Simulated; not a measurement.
# ScHg2: one candidate structure, part 2 of 2

Where does ScHg2 go from the start given, 2H molybdenite type (P6_3/mmc, No. 194)?

DFT PBE, scalar-relativistic, plane waves, PAW.

## Step 4: Full relaxation

File input.yaml:

```yaml
crystal:
  lattice:
    - [3.5512769863, 0.0, 0.0]
    - [-1.7756384931, 3.075496086, 0.0]
    - [0.0, 0.0, 13.1047999549]
  atoms:
    - { symbol: Sc, position: [0.3333333333, 0.6666666667, 0.25] }
    - { symbol: Sc, position: [0.6666666667, 0.3333333333, 0.75] }
    - { symbol: Hg, position: [0.3333333333, 0.6666666667, 0.587189622] }
    - { symbol: Hg, position: [0.6666666667, 0.3333333333, 0.087189622] }
    - { symbol: Hg, position: [0.3333333333, 0.6666666667, 0.912810378] }
    - { symbol: Hg, position: [0.6666666667, 0.3333333333, 0.412810378] }
basis:
  ecutwfc: 420
kpoints:
  mp_grid: { grid: [12, 12, 4] }
hamiltonian:
  xc: pbe
scf:
  occupations: { method: gaussian, width: 0.1 }
output:
  forces: true
  stress: true
  eigenvalues: true
  write_density: true
  write_potential: true
  elf: true
  volumetric_format: npy
relax:
  adjacent_minimum: "off"
  f_tol: 0.01
  max_steps: 80
  cell: { stress_tol: 0.05 }
```

The run is started by

```bash
$ dft run input.yaml --threads 1 --pin off --max-ram 2560MiB --backend cpu --events-out ev --progress --plain --runs-dir out
```

The log of the run, cut to the lines that bear on the results:

```text
Warning: RAYON_NUM_THREADS=1 ignored (pool sized by the plan → 1); use --threads N
[...]
Pseudopotentials: kind: paw
Pseudopotential: Sc, paw, valence charge 11, recommended cutoff 420 eV (normal), Sc.paw
Pseudopotential: Hg, paw, valence charge 20, recommended cutoff 420 eV (normal), Hg.paw
Functional definition: PBE
[...]
Crystal: 6 atoms, lattice volume = 143.130 Å³
Basis set: ecut = 420 eV, 2749 PW (Γ), exchange–correlation on 48×48×180 points (8 copies of the dense FFT grid, shifted against one another)
Bands: 62, of which v1, the nominal top of the filled ones, is band 51 counted from 1 (50 counted from 0)
Symmetry: 24 space group operations
Space group: P63/mmc (ITA 194), of the structure as read, at distance tolerance 5.2e-5 Å
k-points: 57 of 576
[...]
        0.000000       0.000000      -0.031956
  P = ⅓ Tr σ = -0.0317 GPa (-0.317 kbar)
--- Band table (eV; the first three rows and the last of 57) ---
[...]
--- Relaxed structure (4 steps of the walk, 4 accepted, 1 SCFs on fresh bases) ---
  F+E_penalty+E_count = -59526.57450824 eV   max|allowed force component| = 4.984e-3 eV/Å   (the final SCF, on the basis selected at the relaxed cell)
  cell:  # Å, volume = 143.1001 Å³
    - [3.494448083523984, -2.8405546154493715e-11, 0.0]
    - [-1.7472240417373919, 3.0262808125518186, 0.0]
    - [0.0, 0.0, 13.531689271733521]
  atoms:
    - { symbol: Sc, position: [0.33333333333333326, 0.6666666666666666, 0.25] }
    - { symbol: Sc, position: [0.6666666666666666, 0.33333333333333337, 0.7499999999999999] }
    - { symbol: Hg, position: [0.33333333333333326, 0.6666666666666666, 0.5880446179032612] }
    - { symbol: Hg, position: [0.6666666666666666, 0.33333333333333337, 0.08804461790326122] }
    - { symbol: Hg, position: [0.33333333333333326, 0.6666666666666666, 0.9119553820967387] }
    - { symbol: Hg, position: [0.6666666666666666, 0.33333333333333337, 0.41195538209673876] }
```

Wall time 2.3 min (1 thread of Arm Neoverse V2, shared host); peak memory 0.63 GiB.

Step by step:

```csv
step,E - E(step 1) (eV/cell),largest force component (eV/Å),pressure (GPa),volume (Å³)
1,0.0000,0.0523,0.38,143.13
2,-0.0199,0.0089,-0.18,144.00
3,-0.0247,0.0061,0.21,142.36
4,-0.0252,0.0051,-0.03,143.10
5,-0.0251,0.0050,-0.03,143.10
```

Step 1 is the start. Step 5 repeats the geometry before it on a plane-wave basis chosen anew for that cell, so its energy need not be comparable with the rows above.

|  | before | after | change |
| --- | --- | --- | --- |
| a (Å) | 3.551 | 3.494 | -1.6 % |
| b (Å) | 3.551 | 3.494 | -1.6 % |
| c (Å) | 13.105 | 13.532 | +3.3 % |
| volume (Å³/atom) | 23.85 | 23.85 | 0.0 % |
| shortest distance (Å) | 2.959 | 2.979 | +0.7 % |
| space group (0.01 Å) | P6_3/mmc | P6_3/mmc | same |

Forces and stress were held to the start's 24 operations: a distortion of lower symmetry was not tested.

Density in a lattice plane of the grid's cell (edges 3.49 and 13.53 Å, at 0.333 of the third edge), which holds Sc and Hg.

Ten even steps from ' ' (0.08 e/Å³) to '@' (15.79 e/Å³):
```
            
            
            
        ..  
      ::==::
        ..  
            
            
            
            
      ..==..
      --@@--
        ..  
            
            
            
        ..  
      --@@--
      ..==..
            
```
Columns run along the first of these edges and rows up along the second, over one cell in 6 and 20 even steps from the bottom left corner. Atoms in the plane (fractional): Sc at (0.67, 0.75), Hg at (0.67, 0.09), Hg at (0.67, 0.41).

ELF in the same plane.

Ten even steps from ' ' (0.00) to '@' (0.75):
```
------::::::
======::..::
======..  ..
..++..++@@++
  --  @@  @@
..++..++@@++
======..  ..
======::..::
------::::::
::::::------
--..--++##++
==..==**@@**
==::====++==
..  ..++++++
..::  --**--
..  ..++++++
==::====++==
==..==**@@**
--..--++##++
::::::------
```
Columns run along the first of these edges and rows up along the second, over one cell in 6 and 20 even steps from the bottom left corner. Atoms in the plane (fractional): Sc at (0.67, 0.75), Hg at (0.67, 0.09), Hg at (0.67, 0.41).

Both are smooth fields of the valence electrons: close to the nuclei they are not physical.

Outside the cores ELF peaks at 0.48 between the atoms, 2.0 Å from Hg.

## Step 5: Results

This closing draws on all 2 parts. Changes of volume or cell count from the first structure of part 1.

Formation energies count from the elements, computed with the same settings in runs not shown here.

| quantity | value |
| --- | --- |
| cell | a = 3.494 Å, b = 3.494 Å, c = 13.532 Å, α = 90.00°, β = 90.00°, γ = 120.00° |
| space group | P6_3/mmc (No. 194) |
| volume | 23.85 Å³/atom |
| gap on the mesh | none (metal) |
| formation energy from the elements | -0.195 eV/atom |

In words: The space group stayed P6_3/mmc, and from the first guess the volume went from 21.75 to 23.85 Å³/atom. With -0.20 eV/atom it lies under the elements, which doesn't yet make it stable against other compounds of them. Spin-orbit coupling is left out for Hg.
